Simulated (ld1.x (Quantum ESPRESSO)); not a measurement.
**Pseudopotential generation for barium: TM, PBE**

Do these settings give a usable potential? It is generated, then checked for transferability, scattering, ghosts and hardness.

The numbers are computed with ld1.x (Quantum ESPRESSO) 7.5 (PBE, scalar-relativistic, spin-unpolarised reference atom).

**1. Starting point**

The settings as typed:

| Item | Value |
| --- | --- |
| element | barium (Ba, Z = 56) |
| type | norm-conserving Troullier–Martins (Kleinman–Bylander form) |
| frozen core | [Xe] |
| valence charge | 2 |
| reference configuration | 5d0 6s2 6p0 |
| partial waves | 6p (bound, empty): rc 3.75 bohr; 5d (bound, empty): rc 4.05 bohr; 6s (bound): rc 4.20 bohr |
| local potential | the s channel |
| core correction | a·sin(br)/r model core inside 3.35 bohr |

The outer shells as boxes (Hund's rule for the drawing; the calculation is spin-unpolarised):

```
[Xe] core
5d [  ][  ][  ][  ][  ]
6s [↑↓]
6p [  ][  ][  ]
```

An earlier all-electron run gives the scale for the radii.

All-electron outer shells of the reference configuration (PBE, scalar-relativistic, ld1.x):

```
shell  level (eV)  outermost node (bohr)  outermost maximum (bohr)
   5s      -33.67                   0.80                      1.47
   5p      -18.74                   0.86                      1.67
   6s       -3.23                   1.97                      4.16
   5d       -2.02                   1.00                      2.49
   6p       -1.24                   2.36                      5.40
```

**2. The generation run**

Ba.in reads:

```
 &input
   title='Ba', zed=56., rel=1, dft='PBE', iswitch=3,
   config='[Xe] 5d0 6s2 6p0',
   nld=3, rlderiv=4.55, eminld=-2.0, emaxld=5.0, deld=0.02
 /
 &inputp
   pseudotype=2, tm=.true., lloc=0,
   nlcc=.true., rcore=3.35,
   file_pseudopw='Ba.UPF', file_wfcaegen='ae.wfc', file_wfcncgen='nc.wfc', file_beta='beta', file_chi='chi'
 /
3
6P  2  1   0.00   0.00  3.75  3.75  0.0
5D  3  2   0.00   0.00  4.05  4.05  0.0
6S  1  0   2.00   0.00  4.20  4.20  0.0
 &test
   configts(1)='5d0 6s2 6p0'
 /
```

Run with:

```sh
ld1.x < Ba.in > Ba.out
```

What the program wrote to Ba.out (without the banner and most projector matrices):

```text
     Program LD1 v.7.5
     --------------------------- All-electron run ----------------------------

     Ba
     scalar relativistic calculation

     atomic number is 56.00
     dft =PBE   lsd =0 sic =0 latt =0  beta=0.20 tr2=1.0E-14
     Exchange-correlation= PBE
                           (   1   4   3   4   0   0   0)
     mesh =1251 r(mesh) =  99.44933 a.u. xmin = -7.00 dx = 0.01250
     1 Ry =  13.60569312 eV, c = 137.03599908

     n l     nl                  e(Ry)          e(Ha)          e(eV)
     1 0     1S 1( 2.00)     -2738.5853     -1369.2927    -37260.3516
     2 0     2S 1( 2.00)      -432.8599      -216.4299     -5889.3583
     2 1     2P 1( 6.00)      -388.1370      -194.0685     -5280.8732
     3 0     3S 1( 2.00)       -91.3707       -45.6853     -1243.1616
     3 1     3P 1( 6.00)       -77.0351       -38.5175     -1048.1154
     4 0     4S 1( 2.00)       -17.9264        -8.9632      -243.9009
     4 1     4P 1( 6.00)       -13.3031        -6.6515      -180.9974
     3 2     3D 1(10.00)       -56.2210       -28.1105      -764.9254
     5 0     5S 1( 2.00)        -2.4750        -1.2375       -33.6742
     5 1     5P 1( 6.00)        -1.3771        -0.6885       -18.7362
     4 2     4D 1(10.00)        -6.5915        -3.2957       -89.6816
     5 2     5D 1( 0.00)        -0.1483        -0.0742        -2.0184
     6 0     6S 1( 2.00)        -0.2374        -0.1187        -3.2298
     6 1     6P 1( 0.00)        -0.0914        -0.0457        -1.2431

     final scf error:  4.6E-15 reached in  24 iterations

     Etot =  -16271.136493 Ry,   -8135.568246 Ha, -221380.089882 eV

     Ekin =   17177.543448 Ry,    8588.771724 Ha,  233712.384758 eV
     Encl =  -39371.507813 Ry,  -19685.753907 Ha, -535676.653095 eV
     Eh   =    6317.763271 Ry,    3158.881635 Ha,   85957.548284 eV
     Exc  =    -394.935398 Ry,    -197.467699 Ha,   -5373.369828 eV

     normalization and overlap integrals

     s(1S/1S) =  1.000000  <r> =   0.0256  <r2> =    0.0009  r(max) =   0.0164
     s(2S/2S) =  1.000000  <r> =   0.1097  <r2> =    0.0142  r(max) =   0.0930
     s(2P/2P) =  1.000000  <r> =   0.0962  <r2> =    0.0113  r(max) =   0.0742
     s(3S/3S) =  1.000000  <r> =   0.2919  <r2> =    0.0974  r(max) =   0.2657
     s(3P/3P) =  1.000000  <r> =   0.2899  <r2> =    0.0975  r(max) =   0.2591
     s(4S/4S) =  1.000000  <r> =   0.6739  <r2> =    0.5124  r(max) =   0.6217
     s(4P/4P) =  1.000000  <r> =   0.7155  <r2> =    0.5822  r(max) =   0.6535
     s(3D/3D) =  1.000000  <r> =   0.2666  <r2> =    0.0839  r(max) =   0.2148
     s(5S/5S) =  1.000000  <r> =   1.6386  <r2> =    3.0189  r(max) =   1.4728
     s(5P/5P) =  1.000000  <r> =   1.9202  <r2> =    4.1873  r(max) =   1.6689
     s(4D/4D) =  1.000000  <r> =   0.8004  <r2> =    0.7442  r(max) =   0.6957
     s(5D/5D) =  1.000000  <r> =   3.5600  <r2> =   15.5520  r(max) =   2.4897
     s(6S/6S) =  1.000000  <r> =   4.7902  <r2> =   25.9466  r(max) =   4.1564
     s(6P/6P) =  1.000000  <r> =   6.4470  <r2> =   47.4223  r(max) =   5.4040

     ------------------------ End of All-electron run ------------------------

     --------------------- Generating NC pseudopotential ---------------------

      Generating local pot.: lloc=0, matching radius rcloc =   4.2000

      Computing core charge for nlcc:

       r > 3.36 : true rho core
       r < 3.36 : rho core = a sin(br)/r    a=   0.38  b=   0.83

      Integrated core pseudo-charge :   1.85

      Wfc   6P  rcut= 3.761  Using Troullier-Martins method

      Wfc   5D  rcut= 4.054  Using Troullier-Martins method

     ------------------- End of pseudopotential generation -------------------

     [... the all-electron block is printed once more ...]


     Computing logarithmic derivative in   4.56500
     Computing logarithmic derivative in   4.56500
     Computing the partial wave expansion
       no projector for channel:   0
     R is outside the sphere for l=    1 j= 0.00
     R is outside the sphere for l=    2 j= 0.00

     ---------------------- Testing the pseudopotential ----------------------

     Ba
     scalar relativistic calculation

     atomic number is 56.00   valence charge is  2.00
     dft =PBE   lsd =0 sic =0 latt =0  beta=0.20 tr2=1.0E-14
     mesh =1251 r(mesh) =  99.44933 xmin = -7.00 dx = 0.01250

     n l     nl             e AE (Ry)        e PS (Ry)    De AE-PS (Ry)
     3 2     5D   1( 0.00)       -0.14835       -0.14835        0.00000
     1 0     6S   1( 2.00)       -0.23738       -0.23738        0.00000
     2 1     6P   1( 0.00)       -0.09137       -0.09137       -0.00000

     eps = 2.5E-15  iter =  9

     Etot =  -16271.136493 Ry,   -8135.568246 Ha, -221380.089882 eV
     Etotps =    -1.876839 Ry,      -0.938419 Ha,     -25.535692 eV

     Ekin =       0.247135 Ry,       0.123568 Ha,       3.362447 eV
     Encl =      -1.573949 Ry,      -0.786975 Ha,     -21.414668 eV
     Ehrt =       0.750938 Ry,       0.375469 Ha,      10.217028 eV
     Ecxc =      -1.300963 Ry,      -0.650481 Ha,     -17.700499 eV
     (Ecc =      -0.748208 Ry,      -0.374104 Ha,     -10.179888 eV)

     ---------------------- End of pseudopotential test ----------------------
```

It took 1.5 s on 1 thread of Neoverse-V1, shared host. (Generation and the later configuration tests together.)

All-electron and pseudo partial waves u(r) = r·R(r), from the program's wave files:

```tsv
r (bohr)	5d AE	5d PS
0.210	0.1300	0.0019
0.420	-0.1393	0.0147
0.630	-0.2314	0.0466
0.840	-0.1261	0.1009
1.050	0.0430	0.1750
1.260	0.2048	0.2615
1.470	0.3356	0.3496
1.680	0.4308	0.4289
1.890	0.4942	0.4914
2.100	0.5314	0.5332
2.310	0.5491	0.5549
2.520	0.5527	0.5598
2.730	0.5465	0.5526
2.940	0.5339	0.5379
3.150	0.5173	0.5192
3.360	0.4983	0.4990
3.570	0.4782	0.4783
3.780	0.4575	0.4575
3.990	0.4367	0.4367
4.200	0.4158	0.4158
4.410	0.3949	0.3949
4.620	0.3742	0.3742
4.830	0.3537	0.3537
5.040	0.3335	0.3335
5.250	0.3138	0.3138
5.460	0.2946	0.2946
```

**3. Transferability test**

Ba.test.in reads:

```
 &input
   title='Ba', zed=56., rel=1, dft='PBE', iswitch=2,
   config='[Xe] 5d0 6s2 6p0'
 /
 &test
   file_pseudo='Ba.UPF', nconf=8,
   configts(1)='5d0 6s2 6p0',
   configts(2)='5d0 6s1 6p0',
   configts(3)='5d0 6s1.5 6p0',
   configts(4)='5d0 6s1 6p1',
   configts(5)='5d0 6s0 6p1',
   configts(6)='5d0.5 6s1.5 6p0',
   configts(7)='5d1 6s0 6p0',
   configts(8)='5d0 6s0 6p2'
 /
```

Run with:

```sh
ld1.x < Ba.test.in > Ba.test.out
```

Ba.test.out, the pseudopotential blocks:

```text
     ---------------------- Testing the pseudopotential ----------------------

     Ba
     scalar relativistic calculation

     atomic number is 56.00   valence charge is  2.00
     dft =PBE   lsd =0 sic =0 latt =0  beta=0.20 tr2=1.0E-14
     mesh =1251 r(mesh) =  99.44933 xmin = -7.00 dx = 0.01250

     n l     nl             e AE (Ry)        e PS (Ry)    De AE-PS (Ry)
     3 2     5D   1( 0.00)       -0.14835       -0.14835        0.00000
     1 0     6S   1( 2.00)       -0.23738       -0.23738        0.00000
     2 1     6P   1( 0.00)       -0.09137       -0.09137       -0.00000

     eps = 2.5E-15  iter =  9

     Etot =  -16271.136493 Ry,   -8135.568246 Ha, -221380.089881 eV
     Etotps =    -1.876839 Ry,      -0.938419 Ha,     -25.535692 eV

     Ekin =       0.247135 Ry,       0.123568 Ha,       3.362447 eV
     Encl =      -1.573949 Ry,      -0.786975 Ha,     -21.414668 eV
     Ehrt =       0.750938 Ry,       0.375469 Ha,      10.217028 eV
     Ecxc =      -1.300963 Ry,      -0.650481 Ha,     -17.700499 eV
     (Ecc =      -0.748208 Ry,      -0.374104 Ha,     -10.179888 eV)

     ---------------------- End of pseudopotential test ----------------------

     ---------------------- Testing the pseudopotential ----------------------

     Ba
     [...]
     n l     nl             e AE (Ry)        e PS (Ry)    De AE-PS (Ry)
     3 2     5D   1( 0.00)       -0.51980       -0.52114        0.00134
     1 0     6S   1( 1.00)       -0.55743       -0.55790        0.00047
     2 1     6P   1( 0.00)       -0.36654       -0.36729        0.00075

     eps = 5.9E-15  iter =  9

     Etot =  -16270.742401 Ry,   -8135.371201 Ha, -221374.727994 eV
     Etotps =    -1.482553 Ry,      -0.741276 Ha,     -20.171160 eV
     dEtot_ae =       0.394091 Ry
     dEtot_ps =       0.394286 Ry,   Delta E=      -0.000194 Ry

     [...]
     ---------------------- End of pseudopotential test ----------------------

     ---------------------- Testing the pseudopotential ----------------------

     Ba
     [...]
     n l     nl             e AE (Ry)        e PS (Ry)    De AE-PS (Ry)
     3 2     5D   1( 0.00)       -0.32586       -0.32624        0.00038
     1 0     6S   1( 1.50)       -0.39253       -0.39263        0.00010
     2 1     6P   1( 0.00)       -0.22389       -0.22392        0.00003

     eps = 7.3E-15  iter = 10

     Etot =  -16270.979487 Ry,   -8135.489744 Ha, -221377.953717 eV
     Etotps =    -1.719801 Ry,      -0.859900 Ha,     -23.399084 eV
     dEtot_ae =       0.157005 Ry
     dEtot_ps =       0.157038 Ry,   Delta E=      -0.000033 Ry

     [...]
     ---------------------- End of pseudopotential test ----------------------

     ---------------------- Testing the pseudopotential ----------------------

     Ba
     [...]
     n l     nl             e AE (Ry)        e PS (Ry)    De AE-PS (Ry)
     3 2     5D   1( 0.00)       -0.20816       -0.20926        0.00110
     1 0     6S   1( 1.00)       -0.27994       -0.27999        0.00005
     2 1     6P   1( 1.00)       -0.12773       -0.12752       -0.00021

     eps = 3.8E-15  iter =  9

     Etot =  -16270.987348 Ry,   -8135.493674 Ha, -221378.060664 eV
     Etotps =    -1.727505 Ry,      -0.863753 Ha,     -23.503909 eV
     dEtot_ae =       0.149145 Ry
     dEtot_ps =       0.149333 Ry,   Delta E=      -0.000189 Ry

     [...]
     ---------------------- End of pseudopotential test ----------------------

     ---------------------- Testing the pseudopotential ----------------------

     Ba
     [...]
     n l     nl             e AE (Ry)        e PS (Ry)    De AE-PS (Ry)
     3 2     5D   1( 0.00)       -0.57754       -0.57772        0.00017
     1 0     6S   1( 0.00)       -0.60009       -0.59799       -0.00210
     2 1     6P   1( 1.00)       -0.40920       -0.40837       -0.00083

     eps = 6.2E-15  iter = 10

     Etot =  -16270.551345 Ry,   -8135.275673 Ha, -221372.128542 eV
     Etotps =    -1.292151 Ry,      -0.646076 Ha,     -17.580615 eV
     dEtot_ae =       0.585148 Ry
     dEtot_ps =       0.584687 Ry,   Delta E=       0.000460 Ry

     [...]
     ---------------------- End of pseudopotential test ----------------------

     ---------------------- Testing the pseudopotential ----------------------

     Ba
     [...]
     n l     nl             e AE (Ry)        e PS (Ry)    De AE-PS (Ry)
     3 2     5D   1( 0.50)       -0.12135       -0.12048       -0.00086
     1 0     6S   1( 1.50)       -0.21974       -0.21952       -0.00022
     2 1     6P   1( 0.00)       -0.08168       -0.08199        0.00032

     eps = 3.9E-15  iter =  9

     Etot =  -16271.089625 Ry,   -8135.544812 Ha, -221379.452209 eV
     Etotps =    -1.829750 Ry,      -0.914875 Ha,     -24.895017 eV
     dEtot_ae =       0.046868 Ry
     dEtot_ps =       0.047089 Ry,   Delta E=      -0.000221 Ry

     [...]
     ---------------------- End of pseudopotential test ----------------------

     ---------------------- Testing the pseudopotential ----------------------

     Ba
     [...]
     n l     nl             e AE (Ry)        e PS (Ry)    De AE-PS (Ry)
     3 2     5D   1( 1.00)       -0.43498       -0.43228       -0.00270
     1 0     6S   1( 0.00)       -0.49762       -0.49502       -0.00260
     2 1     6P   1( 0.00)       -0.32008       -0.31947       -0.00061

     eps = 7.8E-16  iter =  7

     Etot =  -16270.692287 Ry,   -8135.346143 Ha, -221374.046153 eV
     Etotps =    -1.433076 Ry,      -0.716538 Ha,     -19.497987 eV
     dEtot_ae =       0.444206 Ry
     dEtot_ps =       0.443763 Ry,   Delta E=       0.000443 Ry

     [...]
     ---------------------- End of pseudopotential test ----------------------

     ---------------------- Testing the pseudopotential ----------------------

     Ba
     [...]
     n l     nl             e AE (Ry)        e PS (Ry)    De AE-PS (Ry)
     3 2     5D   1( 0.00)       -0.26249       -0.26389        0.00140
     1 0     6S   1( 0.00)       -0.31598       -0.31504       -0.00094
     2 1     6P   1( 2.00)       -0.15757       -0.15708       -0.00049

     eps = 4.3E-15  iter = 14

     Etot =  -16270.832147 Ry,   -8135.416073 Ha, -221375.949044 eV
     Etotps =    -1.572277 Ry,      -0.786138 Ha,     -21.391914 eV
     dEtot_ae =       0.304346 Ry
     dEtot_ps =       0.304562 Ry,   Delta E=      -0.000216 Ry

     [...]
     ---------------------- End of pseudopotential test ----------------------
```

Excitation and ionisation energies from 5d0 6s2 6p0, with the error of the potential.

| valence configuration | charge | ΔE all-electron (eV) | error AE − PS (meV) |
| --- | --- | --- | --- |
| 5d0 6s1 6p0 | +1 | 5.362 | -2.6 |
| 5d0 6s1.5 6p0 | +0.5 | 2.136 | -0.4 |
| 5d0 6s1 6p1 | 0 | 2.029 | -2.6 |
| 5d0 6s0 6p1 | +1 | 7.961 | +6.3 |
| 5d0.5 6s1.5 6p0 | 0 | 0.638 | -3.0 |
| 5d1 6s0 6p0 | +1 | 6.044 | +6.0 |
| 5d0 6s0 6p2 | 0 | 4.141 | -2.9 |

**4. Does it scatter like the atom?**

Taken from the files of the generation run. The phase is arctan(r·u′/u) with u = r·R, unwrapped, with energies in Ry. A pole is an energy at which the radial function vanishes at the test radius. The pseudo phase is shifted by a multiple of π to meet the all-electron one at the reference energy. Levels narrower than the energy grid can be missing from the poles. The last column is the largest difference on the grid between −1 and +1 Ry.

| channel | radius (bohr) | reference (Ry) | poles AE | poles PS | window around the reference with phases within 0.05 rad (Ry) | largest difference near zero (rad) |
| --- | --- | --- | --- | --- | --- | --- |
| s | 4.57 | -0.24 | 0.44, 3.44 | 0.40, 2.22, 4.55 | below 0.8 | 0.061 |
| p | 4.57 | -0.09 | -1.36, 1.01, 4.17 | 0.82, 4.04 | -1.3 to 0.7 | 0.056 |
| d | 4.57 | -0.15 | 0.05, 2.12 | 0.06, 2.66 | below 0.5 | 0.589 |

Phases (rad) along the scan:

```tsv
E (Ry)	d AE	d PS	s AE	s PS
-2.00	1.411	1.411	1.396	1.394
-1.52	1.385	1.385	1.359	1.358
-1.04	1.339	1.340	1.286	1.284
-0.56	1.211	1.214	1.018	1.015
-0.08	-1.299	-1.297	-1.115	-1.118
0.40	-1.835	-1.803	-1.557	-1.571
0.88	-2.975	-2.386	-1.696	-1.757
1.36	-4.477	-4.270	-1.916	-3.250
1.84	-4.660	-4.575	-3.682	-4.595
2.32	-4.744	-4.671	-4.508	-4.735
2.80	-4.828	-4.727	-4.637	-4.874
3.28	-5.021	-4.775	-4.697	-6.586
3.76	-6.997	-4.838	-4.742	-7.715
4.24	-7.675	-4.972	-4.790	-7.817
4.72	-7.781	-5.923	-4.870	-7.872
```

**5. Plane-wave convergence, by spherical Bessel functions**

A separate test, outside the generator: the pseudo-atom's Hamiltonian at the reference potential is diagonalised in spherical Bessel functions j_l(qr) that vanish at 20 bohr, with q² up to the cutoff.

All-electron valence levels (Ry): 6p -0.0914, 5d -0.1484, 6s -0.2374. The lowest levels of each channel (Ry) by cutoff; the last column sums, over occupied levels, occupation times the distance from the level at 400 Ry. A positive value at high cutoff is not a bound level.

```tsv
cutoff (Ry)	p #1	p #2	d #1	s #1	f #1	Σ f·Δε (mRy)
6	-23.1411	-0.0886	-0.1225	-0.2371	0.0826	0.6
8	-25.9423	-0.0909	-0.1456	-0.2373	0.0826	0.1
10	-26.3841	-0.0912	-0.1480	-0.2373	0.0826	0.1
400	-26.6382	-0.0913	-0.1484	-0.2374	0.0826	0.0
```

The sum stays within 10 mRy from 6 Ry or less and within 1 mRy from 6 Ry or less. The sum leaves out empty levels, which can need more. Ghost test: ghost state, bound below the all-electron valence or empty levels of the same l: p at -362.4 eV.

**6. Results**

| quantity | value |
| --- | --- |
| cutoffs for 10 and 1 mRy, occupied levels | 6 Ry or less and 6 Ry or less |
| bound ghosts | p at -362.43 eV |
| largest test error (AE − PS) | +6.3 meV, for 5d0 6s0 6p1 |
| largest phase difference near zero energy, channels read | 0.589 rad |

What this shows: A bound ghost (p) makes it unfit for use: electrons can fall into a state that the atom doesn't have. By total energies transferability is good: the largest error is 6.3 meV on 8.0 eV, for 5d0 6s0 6p1. Atomic tests can pass in spite of a ghost, since they solve only for the levels asked. It counts as soft on the atom at that tolerance, with 6 Ry or less needed at the looser tolerance. That counts occupied waves only; other projectors can need more. Near zero energy the largest phase difference among the channels read is 0.59 rad, in the d channel. All of this concerns the isolated atom, not yet a solid.
